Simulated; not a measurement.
# AlSi3: a trial structure relaxed

Where does AlSi3 go from the start given, BiF3 (D0_3) type (Fm-3m, No. 225)?

Computed with an electronic-structure code (DFT PBE, scalar-relativistic, plane waves, PAW, unless a step's input says otherwise).

## 1. Starting point

It takes space group Fm-3m (No. 225, cubic). Conventional cell: a = 6.486 Å, b = 6.486 Å, c = 6.486 Å, α = 90.00°, β = 90.00°, γ = 90.00°. Al (site symmetry m-3m) is surrounded by 8 Si at 2.81 Å. Si (site symmetry m-3m) is surrounded by 8 Si at 2.81 Å. Around Si (site symmetry -43m) lie 4 Al at 2.81 Å and 4 Si at 2.81 Å.

As a file:

```xyz
4
Lattice="0.0000 3.2429 3.2429 3.2429 0.0000 3.2429 3.2429 3.2429 0.0000" Properties=species:S:1:pos:R:3 pbc="T T T"
Al    0.0000    0.0000    0.0000
Si    3.2429    3.2429    3.2429
Si    1.6215    1.6215    1.6215
Si    4.8644    4.8644    4.8644
```

This is candidate A: BiF3 (D0_3) type (Fm-3m, No. 225).

## 2. Quick check of gap, pressure and forces (candidate A)

input.yaml reads:

```yaml
crystal:
  lattice:
    - [0.0, 3.2429316537, 3.2429316537]
    - [3.2429316537, 0.0, 3.2429316537]
    - [3.2429316537, 3.2429316537, 0.0]
  atoms:
    - { symbol: Al, position: [0.0, 0.0, 0.0] }
    - { symbol: Si, position: [0.5, 0.5, 0.5] }
    - { symbol: Si, position: [0.25, 0.25, 0.25] }
    - { symbol: Si, position: [0.75, 0.75, 0.75] }
basis:
  ecutwfc: 420
kpoints:
  mp_grid: { grid: [6, 6, 6] }
hamiltonian:
  xc: pbe
scf:
  occupations: { method: gaussian, width: 0.1 }
  lower_state_search: "off"
output:
  forces: true
  stress: true
  eigenvalues: true
```

Launch:

```sh
dft run input.yaml --threads 1 --pin off --max-ram 2560MiB --backend cpu --events-out ev --progress --plain --runs-dir out
```

The log of the run, shortened:

```text
Warning: RAYON_NUM_THREADS=1 ignored (pool sized by the plan → 1); use --threads N
[...]
Pseudopotentials: kind: paw
Pseudopotential: Al, paw, valence charge 3, recommended cutoff 420 eV (normal), Al.paw
Pseudopotential: Si, paw, valence charge 4, recommended cutoff 420 eV (normal), Si.paw
Functional definition: PBE
[...]
Crystal: 4 atoms, lattice volume = 68.209 Å³
Basis set: ecut = 420 eV, 1363 PW (Γ), exchange–correlation on 64×64×64 points (8 copies of the dense FFT grid, shifted against one another)
Bands: 12, of which v1, the nominal top of the filled ones, is band 8 counted from 1 (7 counted from 0)
Symmetry: 48 space group operations
Space group: Fm-3m (ITA 225), of the structure as read, at distance tolerance 4.1e-5 Å
[...]
SCF converged after 6 iterations
Free energy (F): -2442.968709 eV
[...]
E sigma→0 (E₀):  -2442.956593 eV
Entropy (-TS):   -0.024233 eV (-6.058 meV/atom)
Fermi energy:    8.249577 eV
[...]
--- Forces (eV/Å), atoms counted from 1 ---
  atom   1  Al    -0.00000000    -0.00000000    -0.00000000
  atom   2  Si    -0.00000000     0.00000000     0.00000000
  atom   3  Si     0.00000000     0.00000000     0.00000000
  atom   4  Si     0.00000000     0.00000000    -0.00000000
[...]
--- Stress (GPa, compression-positive) ---
       -7.760605      -0.000000       0.000000
       -0.000000      -7.760605      -0.000000
        0.000000       0.000000      -7.760605
  P = ⅓ Tr σ = -7.7606 GPa (-77.606 kbar)
--- Band table (eV; the first three rows and the last of 16) ---
  k-point 0: bands = ["-4.2428", "4.1799", "5.5844", "5.9513", "5.9513", "5.9513", "6.4124", "6.4124", "6.4124", "8.5341", "8.5341", "8.5341"]
[...]
```

Run time: 1.2 s. Hardware: 1 thread of Arm Neoverse V1, shared host; peak memory 0.29 GiB.

From the probe: pressure -7.8 GPa, largest force 0.00 eV/Å, gap on this mesh none (metal). With stress or forces this large, a rough relaxation on a coarse mesh goes ahead of the careful one.

## 3. Coarse relaxation (candidate A)

Edit input.yaml of step 2 so:

```diff
@@ -13,3 +13,3 @@
 kpoints:
-  mp_grid: { grid: [6, 6, 6] }
+  mp_grid: { grid: [4, 4, 4] }
 hamiltonian:
@@ -23 +23,6 @@
   eigenvalues: true
+relax:
+  adjacent_minimum: "off"
+  f_tol: 0.04
+  max_steps: 70
+  cell: { stress_tol: 0.4 }
```

Launch:

```sh
dft run input.yaml --threads 1 --pin off --max-ram 2560MiB --backend cpu --events-out ev --progress --plain --runs-dir out
```

The log of the run:

```text
Warning: RAYON_NUM_THREADS=1 ignored (pool sized by the plan → 1); use --threads N
Engine: dft, aarch64-unknown-linux-gnu
[... 4 set-up lines as earlier in the session ...]
  parameter kappa = 0.804
  parameter beta = 0.06672455060314922
  exchange = pbe_x(kappa = kappa, mu = beta*pi^2/3)
  correlation = pbe_c(beta = beta)
Crystal: 4 atoms, lattice volume = 68.209 Å³
Basis set: ecut = 420 eV, 1363 PW (Γ), exchange–correlation on 64×64×64 points (8 copies of the dense FFT grid, shifted against one another)
Bands: 12, of which v1, the nominal top of the filled ones, is band 8 counted from 1 (7 counted from 0)
[... 2 set-up lines as earlier in the session ...]
k-points: 8 of 64
Non-local potential: Al, projectors of the file, l = 0: 2, l = 1: 2, l = 2: 1
Non-local potential: Si, projectors of the file, l = 0: 2, l = 1: 2, l = 2: 2
PAW form: soft (Blöchl's): semilocal exchange-correlation on the pseudo side does not see the compensation charge
PAW one-centre angular grid: Al, 110 points (default); XC on 64 Gauss nodes
PAW one-centre angular grid: Si, 110 points (default); XC on 64 Gauss nodes
Initial density: superposition of atomic densities (neutral atoms: chi_scale 0, normalization atom), corrected by the library's trained network
Initial wavefunctions: pseudopotential atomic-orbital guess
Functional: x = pbe(κ = 0.804, μ = 0.2195149727645171), c = pbe(β = 0.06672455060314922)
SCF iter   1: F=—  HF=-2442.953672 eV  |F-HF|=—  |Δ(HF+E_count)|=         —  Δρ=2.94e-3  dr2=7.93e-3  ethr=1.77e-3  ⟨swp⟩=5.2  Hψ=608  notcnv=0
preconditioner: auto → none  [insulator: Δε(μ)=0.345 eV  Ē_g=7.213 eV  σ=0.100 eV  W_gap=0.94  n_scr=14 (ndim 8)  ℏωp=17.4 eV  f_vac=0.000  D(μ)=0.95/eV (n_scr^D=0)  ε∞_Penn≈6.8]
SCF iter   2: F=—  HF=-2442.952032 eV  |F-HF|=—  |Δ(HF+E_count)|=   1.64e-3  Δρ=1.20e-3  dr2=1.21e-3  ethr=5.29e-5  ⟨swp⟩=2.0  Hψ=209  notcnv=0
SCF iter   3: F=—  HF=-2442.951833 eV  |F-HF|=—  |Δ(HF+E_count)|=   1.99e-4  Δρ=5.42e-4  dr2=2.12e-4  ethr=8.08e-6  ⟨swp⟩=2.6  Hψ=144  notcnv=0
SCF iter   4: F=—  HF=-2442.951813 eV  |F-HF|=—  |Δ(HF+E_count)|=   2.08e-5  Δρ=4.42e-5  dr2=9.41e-7  ethr=1.41e-6  ⟨swp⟩=2.2  Hψ=145  notcnv=0
SCF iter   5: F=—  HF=-2442.951825 eV  |F-HF|=—  |Δ(HF+E_count)|=   1.22e-5  Δρ=4.57e-6  dr2=3.59e-8  ethr=6.27e-9  ⟨swp⟩=2.5  Hψ=154  notcnv=0
SCF iter   6: F=-2442.951825 eV  HF=-2442.951825 eV  |F-HF|=5.48e-10  |Δ(HF+E_count)|=   9.85e-9  Δρ=7.03e-7  dr2=7.15e-10  ethr=2.40e-10  ⟨swp⟩=3.0  Hψ=346  notcnv=0
SCF 1 converged in 6 iterations: F = -2442.951825 eV  dr2 = 7.15e-10
relax step   1: F+E_penalty+E_count = -2442.95182484 eV  Δ(F+E_penalty+E_count) = +0.000e0 eV  max|allowed force component| = 3.469e-18 eV/Å  Δτ_max = 0.0000 Å  P = -3.030 GPa  Ω = 68.209 Å³  (6 SCF iters, dr2 threshold 1.00e-7 eV, accepted)
Crystal: 4 atoms, lattice volume = 64.520 Å³
Basis set: ecut = 420 eV, 1243 PW (Γ), exchange–correlation on 64×64×64 points (8 copies of the dense FFT grid, shifted against one another)
Initial density: handed on by an earlier stage of this run
Initial wavefunctions: those handed on with the density
iter 1 solved again at ethr=6.38e-6 eV; its pass at ethr=3.10e-3 eV (dr2=9.57e-4 eV) is discarded
SCF iter   1: F=—  HF=-2442.979798 eV  |F-HF|=—  |Δ(HF+E_count)|=         —  Δρ=1.18e-3  dr2=9.24e-4  ethr=6.38e-6  ⟨swp⟩=1.9  Hψ=741  notcnv=0
preconditioner: auto → Kerker (q_TF=auto, 2.139 Å⁻¹)  [metal: Δε(μ)=0.092 eV  Ē_g=7.466 eV  σ=0.100 eV  W_gap=0.48  n_scr=14 (ndim 8)  ℏωp=17.9 eV  f_vac=0.000  D(μ)=3.55/eV (n_scr^D=26)]
SCF iter   2: F=—  HF=-2442.979330 eV  |F-HF|=—  |Δ(HF+E_count)|=   4.69e-4  Δρ=7.56e-4  dr2=3.90e-4  ethr=6.16e-6  ⟨swp⟩=1.0  Hψ=96  notcnv=0
SCF iter   3: F=—  HF=-2442.979102 eV  |F-HF|=—  |Δ(HF+E_count)|=   2.28e-4  Δρ=8.33e-5  dr2=5.36e-6  ethr=2.60e-6  ⟨swp⟩=2.0  Hψ=154  notcnv=0
SCF iter   4: F=-2442.979099 eV  HF=-2442.979099 eV  |F-HF|=1.14e-8  |Δ(HF+E_count)|=   3.11e-6  Δρ=8.34e-6  dr2=3.20e-8  ethr=2.67e-9  ⟨swp⟩=3.0  Hψ=415  notcnv=0
SCF 2 converged in 4 iterations: F = -2442.979099 eV  dr2 = 3.20e-8
relax step   2: F+E_penalty+E_count = -2442.97909857 eV  Δ(F+E_penalty+E_count) = -2.727e-2 eV  max|allowed force component| = 5.435e-17 eV/Å  Δτ_max = 0.0000 Å  P = +0.536 GPa  Ω = 64.520 Å³  energy of the carried Pulay correction = +7.550e-4 eV  (4 SCF iters, dr2 threshold 4.00e-7 eV, accepted)
Crystal: 4 atoms, lattice volume = 65.049 Å³
iter 1 solved again at ethr=4.23e-7 eV; its pass at ethr=3.10e-3 eV (dr2=6.34e-5 eV) is discarded
SCF iter   1: F=—  HF=-2442.980112 eV  |F-HF|=—  |Δ(HF+E_count)|=         —  Δρ=2.93e-4  dr2=6.27e-5  ethr=4.23e-7  ⟨swp⟩=2.1  Hψ=695  notcnv=0
preconditioner: auto → none  [insulator: Δε(μ)=0.134 eV  Ē_g=7.428 eV  σ=0.100 eV  W_gap=0.66  n_scr=14 (ndim 8)  ℏωp=17.8 eV  f_vac=0.000  D(μ)=2.78/eV (n_scr^D=14)  ε∞_Penn≈6.8]
SCF iter   2: F=—  HF=-2442.980101 eV  |F-HF|=—  |Δ(HF+E_count)|=   1.16e-5  Δρ=1.28e-4  dr2=1.09e-5  ethr=4.18e-7  ⟨swp⟩=1.2  Hψ=107  notcnv=0
SCF iter   3: F=—  HF=-2442.980096 eV  |F-HF|=—  |Δ(HF+E_count)|=   4.97e-6  Δρ=3.71e-5  dr2=2.16e-6  ethr=7.28e-8  ⟨swp⟩=2.5  Hψ=151  notcnv=0
SCF iter   4: F=-2442.980095 eV  HF=-2442.980095 eV  |F-HF|=7.06e-9  |Δ(HF+E_count)|=   7.27e-7  Δρ=4.91e-6  dr2=1.38e-8  ethr=2.67e-9  ⟨swp⟩=2.8  Hψ=365  notcnv=0
SCF 3 converged in 4 iterations: F = -2442.980095 eV  dr2 = 1.38e-8
relax step   3: F+E_penalty+E_count = -2442.98009518 eV  Δ(F+E_penalty+E_count) = -9.966e-4 eV  max|allowed force component| = 5.378e-17 eV/Å  Δτ_max = 0.0000 Å  P = +0.126 GPa  Ω = 65.049 Å³  energy of the carried Pulay correction = +6.442e-4 eV  (4 SCF iters, dr2 threshold 4.00e-7 eV, accepted)
Initial wavefunctions: pseudopotential atomic-orbital guess (no wavefunctions were taken with the density)
iter 1 solved again at ethr=1.32e-8 eV; its pass at ethr=3.10e-3 eV (dr2=1.98e-6 eV) is discarded
SCF iter   1: F=—  HF=-2442.979613 eV  |F-HF|=—  |Δ(HF+E_count)|=         —  Δρ=2.47e-5  dr2=5.79e-8  ethr=1.32e-8  ⟨swp⟩=3.1  Hψ=925  notcnv=0
preconditioner: auto → none  [insulator: Δε(μ)=0.133 eV  Ē_g=7.428 eV  σ=0.100 eV  W_gap=0.65  n_scr=14 (ndim 8)  ℏωp=17.8 eV  f_vac=0.000  D(μ)=2.80/eV (n_scr^D=26)  ε∞_Penn≈6.8]
SCF iter   2: F=—  HF=-2442.979626 eV  |F-HF|=—  |Δ(HF+E_count)|=   1.28e-5  Δρ=1.25e-5  dr2=1.34e-8  ethr=3.86e-10  ⟨swp⟩=2.1  Hψ=151  notcnv=0
SCF iter   3: F=—  HF=-2442.979626 eV  |F-HF|=—  |Δ(HF+E_count)|=   1.01e-7  Δρ=4.59e-6  dr2=2.62e-9  ethr=8.93e-11  ⟨swp⟩=2.4  Hψ=159  notcnv=0
SCF iter   4: F=-2442.979626 eV  HF=-2442.979626 eV  |F-HF|=2.73e-11  |Δ(HF+E_count)|=   1.49e-8  Δρ=4.23e-7  dr2=1.20e-10  ethr=1.71e-11  ⟨swp⟩=4.0  Hψ=309  notcnv=0
SCF 4 converged in 4 iterations: F = -2442.979626 eV  dr2 = 1.20e-10
relax step   4: F+E_penalty+E_count = -2442.97962595 eV  Δ(F+E_penalty+E_count) = +4.692e-4 eV  max|allowed force component| = 5.464e-17 eV/Å  Δτ_max = 0.0000 Å  P = +0.112 GPa  Ω = 65.049 Å³  stress off target by 1.12e-1 GPa  SCF on the basis re-selected at this cell (its energy is not comparable with the rows above)  (4 SCF iters)
basis re-selected at this cell: Δ(F+E_penalty+E_count) = +4.692e-4 eV, ΔP = -0.014 GPa vs the last step (what re-selecting the basis moved, of the pressure what is left beyond the Pulay correction that the steps carried, after the strain that the cell walked since its last selection, with what the two solves' SCF thresholds leave and, on support functions, any second-order correction that the steps lacked; it is no measure of the basis error at this ecutwfc). This SCF's stress stands 1.12e-1 GPa from its target on what of the cell is left free (relax.cell.stress_tol is 4.00e-1 GPa) and its largest allowed force component is 5.46e-17 eV/Å (relax.f_tol is 4.00e-2 eV/Å): within both
SCF converged after 4 iterations
Free energy (F): -2442.979626 eV
Harris-Foulkes:  -2442.979626 eV  (|F-HF|=2.73e-11)
Internal energy: -2442.965623 eV  (E = F + TS)
E sigma→0 (E₀):  -2442.972624 eV
Entropy (-TS):   -0.014003 eV (-3.501 meV/atom)
Fermi energy:    8.698227 eV
--- Per-component energies (eV) ---
  E_band       = 56.948172
  E_kinetic    = 139.866460
  E_local      = -1.875120  (includes V_loc(G=0)·N_el)
  E_nonlocal   = 88.437056
  E_hartree    = 4.455753
  E_xc         = -205.838996
  E_vxc        = -169.637475  (∫ρ·V_xc dr)
  E_paw        = -2003.167359  (= ΣΔE_a)
  E_vpaw       = -8.754260  (= ΣTr[D̂ρ^β])
  E_aug_tail   = 0.000023  (compensation charges beyond the density's cutoff)
  E_ewald      = -464.843440
  E_smearing   = -0.014003  (= −TS)
  E_closure    = 0.000000  (closes the sum)
  Σ components = -2442.979626   (vs F -2442.979626, Δ=0.00e0)
--- Forces (eV/Å), atoms counted from 1 ---
  atom   1  Al    -0.00000000     0.00000000     0.00000000
  atom   2  Si     0.00000000     0.00000000     0.00000000
  atom   3  Si    -0.00000000    -0.00000000    -0.00000000
  atom   4  Si     0.00000000     0.00000000     0.00000000
  max |Σ_I F_I| component: 1.51e-30 eV/Å
--- Stress (GPa, compression-positive) ---
        0.112189      -0.000000      -0.000000
       -0.000000       0.112189      -0.000000
       -0.000000      -0.000000       0.112189
  P = ⅓ Tr σ = 0.1122 GPa (1.122 kbar)
--- Band table (eV; the first three rows and the last of 8) ---
  k-point 0: bands = ["-4.0451", "4.9144", "6.3612", "6.3612", "6.3612", "6.4207", "6.8658", "6.8658", "6.8658", "9.0959", "9.0959", "9.0959"]
  k-point 1: bands = ["-3.3873", "1.8275", "4.7231", "5.5335", "5.5335", "6.9669", "7.1885", "7.1885", "8.6340", "9.1309", "9.1309", "11.8686"]
  k-point 2: bands = ["-1.7030", "-1.0878", "4.4540", "5.4612", "5.4612", "6.1267", "6.1348", "6.1348", "11.7318", "11.9600", "12.2383", "12.2383"]
  k-point 7: bands = ["-0.0102", "0.0712", "0.0712", "1.4790", "6.9696", "6.9696", "7.5824", "7.8932", "12.2849", "12.3898", "13.1951", "13.1951"]
--- Relaxed structure (3 steps of the walk, 3 accepted, 1 SCFs on fresh bases) ---
  F+E_penalty+E_count = -2442.97962595 eV   max|allowed force component| = 5.464e-17 eV/Å   (the final SCF, on the basis selected at the relaxed cell)
  cell:  # Å, volume = 65.0493 Å³
    - [-3.5667604230269136e-34, 3.1920594567101737, 3.192059456710173]
    - [3.1920594567101737, -1.5923037602798723e-34, 3.192059456710173]
    - [3.1920594567101737, 3.1920594567101737, -1.082766556990313e-34]
  atoms:
    - { symbol: Al, position: [-2.319865063045389e-34, 1.722113165134027e-34, 8.305116925702495e-35] }
    - { symbol: Si, position: [0.49999999999999994, 0.49999999999999994, 0.49999999999999994] }
    - { symbol: Si, position: [0.24999999999999997, 0.24999999999999997, 0.24999999999999997] }
    - { symbol: Si, position: [0.75, 0.75, 0.75] }
```

It took 3 s on 1 thread of Arm Neoverse V1, shared host; peak memory 0.29 GiB.

Relaxation path:

```csv
step,energy from step 1 (eV/cell),largest force component (eV/Å),pressure (GPa),volume (Å³)
1,0.0000,0.0000,-3.03,68.21
2,-0.0273,0.0000,0.54,64.52
3,-0.0283,0.0000,0.13,65.05
4,-0.0278,0.0000,0.11,65.05
```

Step 1 is the start. Step 4 repeats the geometry before it on a plane-wave basis chosen anew for that cell, so its energy need not be comparable with the rows above.

Lengths and angles in the start's conventional setting:

|  | before | after | change |
| --- | --- | --- | --- |
| a (Å) | 6.486 | 6.384 | -1.6 % |
| b (Å) | 6.486 | 6.384 | -1.6 % |
| c (Å) | 6.486 | 6.384 | -1.6 % |
| volume (Å³/atom) | 17.05 | 16.26 | -4.6 % |
| shortest distance (Å) | 2.808 | 2.764 | -1.6 % |
| space group (0.01 Å) | Fm-3m | Fm-3m | same |

The run keeps the 48 symmetry operations of the start, so it could not have lowered the symmetry.

(Continued in part 2 of 3.)
